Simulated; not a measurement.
# Be3Tl5: what a guessed cell relaxes into, part 2 of 2

Where does this trial cell of Be3Tl5 go when cell and atoms are let free?

DFT PBE, scalar-relativistic, plane waves, PAW.

## (4) Final relaxation

The end of the coarse run is made exact in the group found at a tolerance of 0.06 Å and reduced to its primitive cell.

Contents of input.yaml:

```yaml
crystal:
  lattice:
    - [5.7718307805, 0.0, 0.0]
    - [0.0, 5.7718307805, 0.0]
    - [0.0, 0.0, 5.7718307805]
  atoms:
    - { symbol: Be, position: [0.5, 0.0, 0.0] }
    - { symbol: Be, position: [0.0, 0.5, 0.0] }
    - { symbol: Be, position: [0.0, 0.0, 0.5] }
    - { symbol: Tl, position: [0.0, 0.5, 0.5] }
    - { symbol: Tl, position: [0.5, 0.0, 0.5] }
    - { symbol: Tl, position: [0.5, 0.5, 0.0] }
    - { symbol: Tl, position: [0.0, 0.0, 0.0] }
    - { symbol: Tl, position: [0.5, 0.5, 0.5] }
basis:
  ecutwfc: 420
kpoints:
  mp_grid: { grid: [8, 8, 8] }
hamiltonian:
  xc: pbe
scf:
  occupations: { method: gaussian, width: 0.1 }
output:
  forces: true
  stress: true
  eigenvalues: true
  write_density: true
  write_potential: true
  elf: true
  volumetric_format: npy
relax:
  adjacent_minimum: "off"
  f_tol: 0.01
  max_steps: 80
  cell: { stress_tol: 0.05 }
```

Run with:

```
$ dft run input.yaml --threads 1 --pin off --max-ram 2560MiB --backend cpu --events-out ev --progress --plain --runs-dir out
```

The program printed:

```text
Warning: RAYON_NUM_THREADS=1 ignored (pool sized by the plan → 1); use --threads N
Engine: dft, x86_64-unknown-linux-gnu
Pseudopotentials: kind: paw
Pseudopotential: Be, paw, valence charge 2, recommended cutoff 420 eV (normal), Be.paw
Pseudopotential: Tl, paw, valence charge 13, recommended cutoff 420 eV (normal), Tl.paw
Functional definition: PBE
  parameter kappa = 0.804
  parameter beta = 0.06672455060314922
  exchange = pbe_x(kappa = kappa, mu = beta*pi^2/3)
  correlation = pbe_c(beta = beta)
Crystal: 8 atoms, lattice volume = 192.283 Å³
Basis set: ecut = 420 eV, 3791 PW (Γ), exchange–correlation on 80×80×80 points (8 copies of the dense FFT grid, shifted against one another)
Bands: 44, of which v1, the nominal top of the filled ones, is band 36 counted from 1 (35 counted from 0)
Symmetry: 48 space group operations
Space group: Pm-3m (ITA 221), of the structure as read, at distance tolerance 5.8e-5 Å
k-points: 35 of 512
Non-local potential: Be, projectors of the file, l = 0: 2, l = 1: 2, l = 2: 1
Non-local potential: Tl, projectors of the file, l = 0: 2, l = 1: 2, l = 2: 2, l = 3: 1
PAW form: soft (Blöchl's): semilocal exchange-correlation on the pseudo side does not see the compensation charge
PAW one-centre angular grid: Be, 110 points (default); XC on 64 Gauss nodes
PAW one-centre angular grid: Tl, 590 points (default); XC on 64 Gauss nodes
Initial density: superposition of atomic densities (neutral atoms: chi_scale 0, normalization atom), corrected by the library's trained network
Initial wavefunctions: pseudopotential atomic-orbital guess
Functional: x = pbe(κ = 0.804, μ = 0.2195149727645171), c = pbe(β = 0.06672455060314922)
SCF iter   1: F=—  HF=-57492.586301 eV  |F-HF|=—  |Δ(HF+E_count)|=         —  Δρ=1.73e-3  dr2=2.08e-2  ethr=1.77e-3  ⟨swp⟩=8.4  Hψ=6793  notcnv=0  defer=2
preconditioner: auto → Kerker (q_TF=auto, 2.311 Å⁻¹)  [metal: Δε(μ)=0.033 eV  Ē_g=11.426 eV  σ=0.100 eV  W_gap=0.18  n_scr=32 (ndim 8)  ℏωp=22.6 eV  f_vac=0.000  D(μ)=5.28/eV (n_scr^D=32)]
SCF iter   2: F=—  HF=-57492.586339 eV  |F-HF|=—  |Δ(HF+E_count)|=   3.79e-5  Δρ=1.00e-3  dr2=7.10e-3  ethr=2.93e-5  ⟨swp⟩=1.7  Hψ=2438  notcnv=0  defer=3
SCF iter   3: F=—  HF=-57492.585600 eV  |F-HF|=—  |Δ(HF+E_count)|=   7.39e-4  Δρ=2.55e-4  dr2=5.40e-4  ethr=1.00e-5  ⟨swp⟩=2.0  Hψ=1646  notcnv=0  defer=3
SCF iter   4: F=—  HF=-57492.585524 eV  |F-HF|=—  |Δ(HF+E_count)|=   7.67e-5  Δρ=1.03e-4  dr2=2.64e-5  ethr=7.60e-7  ⟨swp⟩=2.0  Hψ=1711  notcnv=0  defer=3
SCF iter   5: F=—  HF=-57492.585633 eV  |F-HF|=—  |Δ(HF+E_count)|=   1.09e-4  Δρ=2.46e-5  dr2=9.63e-7  ethr=3.72e-8  ⟨swp⟩=2.4  Hψ=2151  notcnv=0  defer=3
SCF iter   6: F=—  HF=-57492.585633 eV  |F-HF|=—  |Δ(HF+E_count)|=   3.63e-7  Δρ=9.54e-6  dr2=1.64e-7  ethr=1.41e-10  ⟨swp⟩=12.7  Hψ=11056  notcnv=0
SCF iter   7: F=-57492.585633 eV  HF=-57492.585633 eV  |F-HF|=5.89e-10  |Δ(HF+E_count)|=   8.48e-8  Δρ=1.70e-6  dr2=5.84e-9  ethr=1.41e-10  ⟨swp⟩=7.0  Hψ=8376  notcnv=0
SCF 1 converged in 7 iterations: F = -57492.585633 eV  dr2 = 5.84e-9
relax step   1: F+E_penalty+E_count = -57492.58563297 eV  Δ(F+E_penalty+E_count) = +0.000e0 eV  max|allowed force component| = 3.889e-28 eV/Å  Δτ_max = 0.0000 Å  P = +0.272 GPa  Ω = 192.283 Å³  (7 SCF iters, dr2 threshold 1.00e-7 eV, accepted)
Crystal: 8 atoms, lattice volume = 194.816 Å³
Initial density: handed on by an earlier stage of this run
Initial wavefunctions: those handed on with the density
iter 1 solved again at ethr=1.97e-6 eV; its pass at ethr=3.10e-3 eV (dr2=1.40e-3 eV) is discarded
SCF iter   1: F=—  HF=-57492.585907 eV  |F-HF|=—  |Δ(HF+E_count)|=         —  Δρ=5.08e-4  dr2=1.47e-3  ethr=1.97e-6  ⟨swp⟩=1.9  Hψ=7171  notcnv=0
preconditioner: auto → Kerker (q_TF=auto, 2.306 Å⁻¹)  [metal: Δε(μ)=0.042 eV  Ē_g=11.370 eV  σ=0.100 eV  W_gap=0.24  n_scr=32 (ndim 8)  ℏωp=22.4 eV  f_vac=0.000  D(μ)=5.34/eV (n_scr^D=32)]
SCF iter   2: F=—  HF=-57492.585599 eV  |F-HF|=—  |Δ(HF+E_count)|=   3.07e-4  Δρ=2.90e-4  dr2=4.63e-4  ethr=1.97e-6  ⟨swp⟩=1.2  Hψ=1565  notcnv=0
SCF iter   3: F=—  HF=-57492.585481 eV  |F-HF|=—  |Δ(HF+E_count)|=   1.19e-4  Δρ=4.15e-5  dr2=6.60e-6  ethr=6.52e-7  ⟨swp⟩=2.0  Hψ=1804  notcnv=0
SCF iter   4: F=—  HF=-57492.585637 eV  |F-HF|=—  |Δ(HF+E_count)|=   1.57e-4  Δρ=9.94e-6  dr2=1.75e-7  ethr=2.60e-10  ⟨swp⟩=7.7  Hψ=10995  notcnv=0
SCF iter   5: F=-57492.585637 eV  HF=-57492.585637 eV  |F-HF|=2.68e-9  |Δ(HF+E_count)|=   1.04e-7  Δρ=1.96e-6  dr2=8.28e-9  ethr=2.46e-10  ⟨swp⟩=6.0  Hψ=8905  notcnv=0
SCF 2 converged in 5 iterations: F = -57492.585637 eV  dr2 = 8.28e-9
relax step   2: F+E_penalty+E_count = -57492.58563744 eV  Δ(F+E_penalty+E_count) = -4.476e-6 eV  max|allowed force component| = 2.040e-29 eV/Å  Δτ_max = 0.0000 Å  P = -0.180 GPa  Ω = 194.816 Å³  energy of the carried Pulay correction = -6.634e-4 eV  (5 SCF iters, dr2 threshold 1.85e-7 eV, accepted)
Crystal: 8 atoms, lattice volume = 193.798 Å³
iter 1 solved again at ethr=2.90e-7 eV; its pass at ethr=3.10e-3 eV (dr2=2.06e-4 eV) is discarded
SCF iter   1: F=—  HF=-57492.586421 eV  |F-HF|=—  |Δ(HF+E_count)|=         —  Δρ=2.04e-4  dr2=2.31e-4  ethr=2.90e-7  ⟨swp⟩=2.0  Hψ=7067  notcnv=0
preconditioner: auto → Kerker (q_TF=auto, 2.308 Å⁻¹)  [metal: Δε(μ)=0.025 eV  Ē_g=11.365 eV  σ=0.100 eV  W_gap=0.14  n_scr=32 (ndim 8)  ℏωp=22.5 eV  f_vac=0.000  D(μ)=5.34/eV (n_scr^D=32)]
SCF iter   2: F=—  HF=-57492.586377 eV  |F-HF|=—  |Δ(HF+E_count)|=   4.39e-5  Δρ=1.14e-4  dr2=7.00e-5  ethr=2.90e-7  ⟨swp⟩=1.6  Hψ=1697  notcnv=0
SCF iter   3: F=—  HF=-57492.586491 eV  |F-HF|=—  |Δ(HF+E_count)|=   1.14e-4  Δρ=1.83e-5  dr2=1.52e-6  ethr=9.86e-8  ⟨swp⟩=2.0  Hψ=1782  notcnv=0
SCF iter   4: F=-57492.586491 eV  HF=-57492.586491 eV  |F-HF|=9.54e-9  |Δ(HF+E_count)|=   3.94e-7  Δρ=4.26e-6  dr2=3.23e-8  ethr=1.14e-10  ⟨swp⟩=6.6  Hψ=10085  notcnv=0
SCF 3 converged in 4 iterations: F = -57492.586491 eV  dr2 = 3.23e-8
relax step   3: F+E_penalty+E_count = -57492.58649077 eV  Δ(F+E_penalty+E_count) = -8.533e-4 eV  max|allowed force component| = 1.015e-29 eV/Å  Δτ_max = 0.0000 Å  P = -0.004 GPa  Ω = 193.798 Å³  energy of the carried Pulay correction = -3.979e-4 eV  (4 SCF iters, dr2 threshold 8.12e-8 eV, accepted)
Initial wavefunctions: pseudopotential atomic-orbital guess (no wavefunctions were taken with the density)
iter 1 solved again at ethr=5.09e-7 eV; its pass at ethr=3.10e-3 eV (dr2=3.62e-4 eV) is discarded
SCF iter   1: F=—  HF=-57492.586757 eV  |F-HF|=—  |Δ(HF+E_count)|=         —  Δρ=1.40e-5  dr2=1.26e-7  ethr=5.09e-7  ⟨swp⟩=3.2  Hψ=10764  notcnv=0
eigensolver tolerance schedule: the retry pair's looser diagonalisation over-reported the residual by 2865.76 of it (diagonalisation noise at 0.89 of the residual, at the tolerance the schedule requests for it); recorded, not acted on — ethr = c·dr2/N_el stays at c = 1.0e-1
preconditioner: auto → Kerker (q_TF=auto, 2.308 Å⁻¹)  [metal: Δε(μ)=0.025 eV  Ē_g=11.372 eV  σ=0.100 eV  W_gap=0.14  n_scr=32 (ndim 8)  ℏωp=22.5 eV  f_vac=0.000  D(μ)=5.33/eV (n_scr^D=32)]
SCF iter   2: F=—  HF=-57492.586900 eV  |F-HF|=—  |Δ(HF+E_count)|=   1.43e-4  Δρ=7.22e-6  dr2=2.47e-8  ethr=1.78e-10  ⟨swp⟩=2.3  Hψ=2913  notcnv=0
SCF iter   3: F=—  HF=-57492.586900 eV  |F-HF|=—  |Δ(HF+E_count)|=   8.68e-8  Δρ=2.20e-6  dr2=4.12e-9  ethr=3.47e-11  ⟨swp⟩=3.0  Hψ=2944  notcnv=0
SCF iter   4: F=—  HF=-57492.586900 eV  |F-HF|=—  |Δ(HF+E_count)|=   7.17e-9  Δρ=3.82e-7  dr2=3.99e-10  ethr=5.80e-12  ⟨swp⟩=2.0  Hψ=1910  notcnv=0
SCF iter   5: F=-57492.586900 eV  HF=-57492.586900 eV  |F-HF|=2.91e-11  |Δ(HF+E_count)|=  1.46e-10  Δρ=1.05e-7  dr2=4.12e-11  ethr=1.00e-12  ⟨swp⟩=6.6  Hψ=7243  notcnv=0
SCF 4 converged in 5 iterations: F = -57492.586900 eV  dr2 = 4.12e-11
relax step   4: F+E_penalty+E_count = -57492.58690016 eV  Δ(F+E_penalty+E_count) = -4.094e-4 eV  max|allowed force component| = 1.772e-29 eV/Å  Δτ_max = 0.0000 Å  P = -0.004 GPa  Ω = 193.798 Å³  stress off target by 3.66e-3 GPa  SCF on the basis re-selected at this cell (its energy is not comparable with the rows above)  (5 SCF iters)
basis re-selected at this cell: Δ(F+E_penalty+E_count) = -4.094e-4 eV, ΔP = +0.000 GPa vs the last step (what re-selecting the basis moved, of the pressure what is left beyond the Pulay correction that the steps carried, after the strain that the cell walked since its last selection, with what the two solves' SCF thresholds leave and, on support functions, any second-order correction that the steps lacked; it is no measure of the basis error at this ecutwfc). This SCF's stress stands 3.66e-3 GPa from its target on what of the cell is left free (relax.cell.stress_tol is 5.00e-2 GPa) and its largest allowed force component is 1.77e-29 eV/Å (relax.f_tol is 1.00e-2 eV/Å): within both
SCF converged after 5 iterations
Free energy (F): -57492.586900 eV
Harris-Foulkes:  -57492.586900 eV  (|F-HF|=2.91e-11)
Internal energy: -57492.560259 eV  (E = F + TS)
E sigma→0 (E₀):  -57492.573580 eV
Entropy (-TS):   -0.026641 eV (-3.330 meV/atom)
Fermi energy:    8.188619 eV
--- Per-component energies (eV) ---
  E_band       = -76.049526
  E_kinetic    = 1715.188734
  E_local      = -5356.051473  (includes V_loc(G=0)·N_el)
  E_nonlocal   = 1599.629773
  E_hartree    = 2051.104079
  E_xc         = -1203.122803
  E_vxc        = -761.322655  (∫ρ·V_xc dr)
  E_paw        = -51004.090857  (= ΣΔE_a)
  E_vpaw       = -1375.702582  (= ΣTr[D̂ρ^β])
  E_aug_tail   = 0.000168  (compensation charges beyond the density's cutoff)
  E_ewald      = -5295.217881
  E_smearing   = -0.026641  (= −TS)
  E_closure    = 0.000000  (closes the sum)
  Σ components = -57492.586900   (vs F -57492.586900, Δ=0.00e0)
--- Forces (eV/Å), atoms counted from 1 ---
  atom   1  Be     0.00000000     0.00000000    -0.00000000
  atom   2  Be    -0.00000000    -0.00000000    -0.00000000
  atom   3  Be    -0.00000000    -0.00000000    -0.00000000
  atom   4  Tl    -0.00000000    -0.00000000     0.00000000
  atom   5  Tl    -0.00000000     0.00000000    -0.00000000
  atom   6  Tl    -0.00000000     0.00000000     0.00000000
  atom   7  Tl    -0.00000000     0.00000000     0.00000000
  atom   8  Tl    -0.00000000     0.00000000     0.00000000
  max |Σ_I F_I| component: 4.34e-29 eV/Å
--- Stress (GPa, compression-positive) ---
       -0.003662       0.000000       0.000000
        0.000000      -0.003662       0.000000
        0.000000       0.000000      -0.003662
  P = ⅓ Tr σ = -0.0037 GPa (-0.037 kbar)
--- Band table (eV; the first three rows and the last of 35) ---
  k-point 0: bands = ["-4.6000", "-4.6000", "-4.0345", "-4.0345", "-4.0345", "-3.9178", "-3.3604", "-3.3604", "-3.1882", "-3.1882", "-3.1882", "-3.1455", "-3.1455", "-3.1455", "-3.1451", "-3.0295", "-3.0295", "-2.9509", "-2.9509", "-2.9509", "-2.8993", "-2.8993", "-2.8993", "-2.5730", "-2.5730", "-1.4106", "2.2674", "2.9713", "2.9713", "5.0144", "5.0144", "5.0144", "6.4029", "8.0246", "8.0246", "8.0246", "8.1123", "8.1123", "8.1123", "8.7162", "8.7162", "10.7914", "10.7914", "10.7914"]
  k-point 1: bands = ["-4.5997", "-4.5591", "-4.0338", "-4.0160", "-4.0160", "-3.8947", "-3.3553", "-3.3525", "-3.1890", "-3.1837", "-3.1837", "-3.1557", "-3.1557", "-3.1507", "-3.1455", "-3.0339", "-3.0298", "-2.9648", "-2.9648", "-2.9499", "-2.9068", "-2.9068", "-2.9004", "-2.6277", "-2.5750", "-1.3521", "2.0658", "2.7062", "2.9870", "5.0975", "5.0975", "5.5840", "5.9902", "7.5165", "7.8772", "7.8772", "8.1572", "8.1572", "8.1790", "9.2684", "9.4867", "10.4152", "10.6465", "10.6465"]
  k-point 2: bands = ["-4.5991", "-4.4627", "-4.0322", "-3.9673", "-3.9673", "-3.8108", "-3.3424", "-3.3310", "-3.1909", "-3.1895", "-3.1895", "-3.1720", "-3.1720", "-3.1668", "-3.1455", "-3.0457", "-3.0305", "-2.9939", "-2.9939", "-2.9471", "-2.9252", "-2.9252", "-2.9031", "-2.7846", "-2.5797", "-1.1778", "1.3568", "2.6619", "3.0269", "5.2175", "5.3381", "5.3381", "6.7957", "6.8916", "7.4296", "7.4296", "8.3852", "8.3852", "8.4384", "9.7301", "10.2654", "10.2654", "10.6138", "10.6320"]
  k-point 34: bands = ["-3.8481", "-3.8481", "-3.6739", "-3.6739", "-3.6739", "-3.4861", "-3.4861", "-3.4861", "-3.3208", "-3.3208", "-3.3208", "-3.3019", "-3.3019", "-3.3019", "-3.2377", "-3.1744", "-3.1744", "-3.1603", "-3.1603", "-3.1603", "-3.0037", "-3.0037", "-2.9483", "-2.9483", "-2.9483", "0.6683", "1.4823", "1.4823", "1.4823", "1.9394", "4.1316", "4.1316", "4.1316", "11.6699", "11.6699", "11.6699", "11.7627", "11.7627", "12.2116", "12.2116", "12.2116", "12.2744", "12.2744", "12.2744"]
--- Relaxed structure (3 steps of the walk, 3 accepted, 1 SCFs on fresh bases) ---
  F+E_penalty+E_count = -57492.58690016 eV   max|allowed force component| = 1.772e-29 eV/Å   (the final SCF, on the basis selected at the relaxed cell)
  cell:  # Å, volume = 193.7980 Å³
    - [5.78695019596378, -1.1550691457104442e-33, -6.419766481290786e-35]
    - [-1.1550691457104442e-33, 5.78695019596378, 0.0]
    - [-6.419766481290786e-35, 0.0, 5.78695019596378]
  atoms:
    - { symbol: Be, position: [0.5, 4.866129902789127e-35, -1.1122582635118546e-35] }
    - { symbol: Be, position: [5.144194468504477e-35, 0.5, -2.2245165270469766e-35] }
    - { symbol: Be, position: [1.1817744049694975e-34, 5.978388166372806e-35, 0.5] }
    - { symbol: Tl, position: [-3.4897103018302655e-34, 0.5, 0.5] }
    - { symbol: Tl, position: [0.5, 1.529355112337524e-35, 0.5] }
    - { symbol: Tl, position: [0.5, 0.5, -1.1122582635361329e-35] }
    - { symbol: Tl, position: [7.368710995805365e-35, 7.09064643000504e-35, 2.2245165270611388e-35] }
    - { symbol: Tl, position: [0.5, 0.5, 0.5] }
```

Run time: 43 s. Hardware: 1 thread of INTEL XEON PLATINUM 8581C at 2.30GHz (Emerald Rapids), shared host; peak memory 0.57 GiB.

The steps of the relaxation:

| step | energy from step 1 (eV/cell) | largest force component (eV/Å) | pressure (GPa) | volume (Å³) |
| --- | --- | --- | --- | --- |
| 1 | 0.0000 | 0.0000 | 0.27 | 192.28 |
| 2 | 0.0000 | 0.0000 | -0.18 | 194.82 |
| 3 | -0.0009 | 0.0000 | 0.00 | 193.80 |
| 4 | -0.0013 | 0.0000 | 0.00 | 193.80 |

Step 1 is the start. Step 4 repeats the geometry before it on a plane-wave basis chosen anew for that cell, so its energy need not be comparable with the rows above.

|  | before | after | change |
| --- | --- | --- | --- |
| a (Å) | 5.772 | 5.787 | +0.3 % |
| b (Å) | 5.772 | 5.787 | +0.3 % |
| c (Å) | 5.772 | 5.787 | +0.3 % |
| volume (Å³/atom) | 24.04 | 24.22 | +0.8 % |
| shortest distance (Å) | 2.886 | 2.893 | +0.3 % |
| space group (0.01 Å) | Pm-3m | Pm-3m | same |

The run keeps the 48 symmetry operations of the start, so it could not have lowered the symmetry.

Density in a lattice plane of the grid's cell (edges 5.79 and 5.79 Å, at 0.000 of the third edge), which holds Be and Tl.

Values in e/Å³, 12 rows by 12 columns:
```
4.29 2.32 0.52 0.16 0.14 0.16 0.15 0.16 0.14 0.16 0.52 2.32
0.83 0.52 0.19 0.09 0.10 0.14 0.17 0.14 0.10 0.09 0.19 0.52
0.20 0.16 0.09 0.07 0.09 0.16 0.20 0.16 0.09 0.07 0.09 0.16
0.16 0.14 0.10 0.09 0.19 0.53 0.82 0.53 0.19 0.09 0.10 0.14
0.15 0.16 0.14 0.16 0.53 2.28 4.12 2.28 0.53 0.16 0.14 0.16
0.05 0.15 0.17 0.20 0.82 4.12 8.44 4.12 0.82 0.20 0.17 0.15
0.15 0.16 0.14 0.16 0.53 2.28 4.12 2.28 0.53 0.16 0.14 0.16
0.16 0.14 0.10 0.09 0.19 0.53 0.82 0.53 0.19 0.09 0.10 0.14
0.20 0.16 0.09 0.07 0.09 0.16 0.20 0.16 0.09 0.07 0.09 0.16
0.83 0.52 0.19 0.09 0.10 0.14 0.17 0.14 0.10 0.09 0.19 0.52
4.29 2.32 0.52 0.16 0.14 0.16 0.15 0.16 0.14 0.16 0.52 2.32
9.15 4.29 0.83 0.20 0.16 0.15 0.05 0.15 0.16 0.20 0.83 4.29
```
Columns run along the first of these edges and rows up along the second, over one cell in 12 and 12 even steps from the bottom left corner. Atoms in the plane (fractional): Be at (0.50, 1.00), Be at (0.00, 0.50), Tl at (0.50, 0.50), Tl at (0.00, 0.00).

ELF in the same plane.

Ten even steps from ' ' (0.00) to '@' (0.66):
```
    ::++++==++##@@%%--      --%%@@##++==++++::  
::--++++++====**%%@@%%++==++%%@@%%**====++++++--
++++++++====--==**%%@@@@@@@@@@%%**==--====++++++
++++====----::--==**##%%%%%%##**==--::----====++
++++++==--::::::--==++++++++++==--::::::--==++++
%%%%##**==--::--======++++++======--::--==**##%%
@@@@@@%%**========++++++++++++++========**%%@@@@
==++##@@%%**++==++++++--::--++++++==++**%%@@##++
    --%%@@##++++++++::      ::++++++++##@@%%--  
    ::%%@@##++++++==..      ..==++++++##@@%%::  
    --%%@@##++++++++::      ::++++++++##@@%%--  
==++##@@%%**++==++++++--::--++++++==++**%%@@##++
@@@@@@%%**========++++++++++++++========**%%@@@@
%%%%##**==--::--======++++++======--::--==**##%%
++++++==--::::::--==++++++++++==--::::::--==++++
++++====----::--==**##%%%%%%##**==--::----====++
++++++++====--==**%%@@@@@@@@@@%%**==--====++++++
::--++++++====**%%@@%%++==++%%@@%%**====++++++--
    ::++++==++##@@%%--      --%%@@##++==++++::  
    ..==++++++##@@%%::      ::%%@@##++++++==..  
```
Columns run along the first of these edges and rows up along the second, over one cell in 24 and 20 even steps from the bottom left corner. Atoms in the plane (fractional): Be at (0.50, 1.00), Be at (0.00, 0.50), Tl at (0.50, 0.50), Tl at (0.00, 0.00).

Both are smooth fields of the valence electrons: close to the nuclei they are not physical.

The highest ELF values outside the cores: 0.68 in the shell around Be, 0.9 Å from Be.

## (5) Outcome

The summary covers parts 1 to 2. Changes of volume or cell count from the first structure of part 1.

| quantity | value |
| --- | --- |
| symmetry at the end (tolerance 0.05 Å) | space group Pm-3m (No. 221) |
| conventional cell | a = 5.787 Å, b = 5.787 Å, c = 5.787 Å, α = 90.00°, β = 90.00°, γ = 90.00° |
| volume | 24.22 Å³/atom |
| energy over the elements | +0.81 eV/atom |
| gap on the mesh | none (metal) |

**Reading.** The space group Pm-3m (No. 221) is kept, and the volume per atom shrinks by 1.8 % from the first guess. The formation energy is positive, so the separate elements lie lower. No finished test with a distortion of lower symmetry is shown, so the end may be a saddle point. The runs treat Tl without spin-orbit coupling.
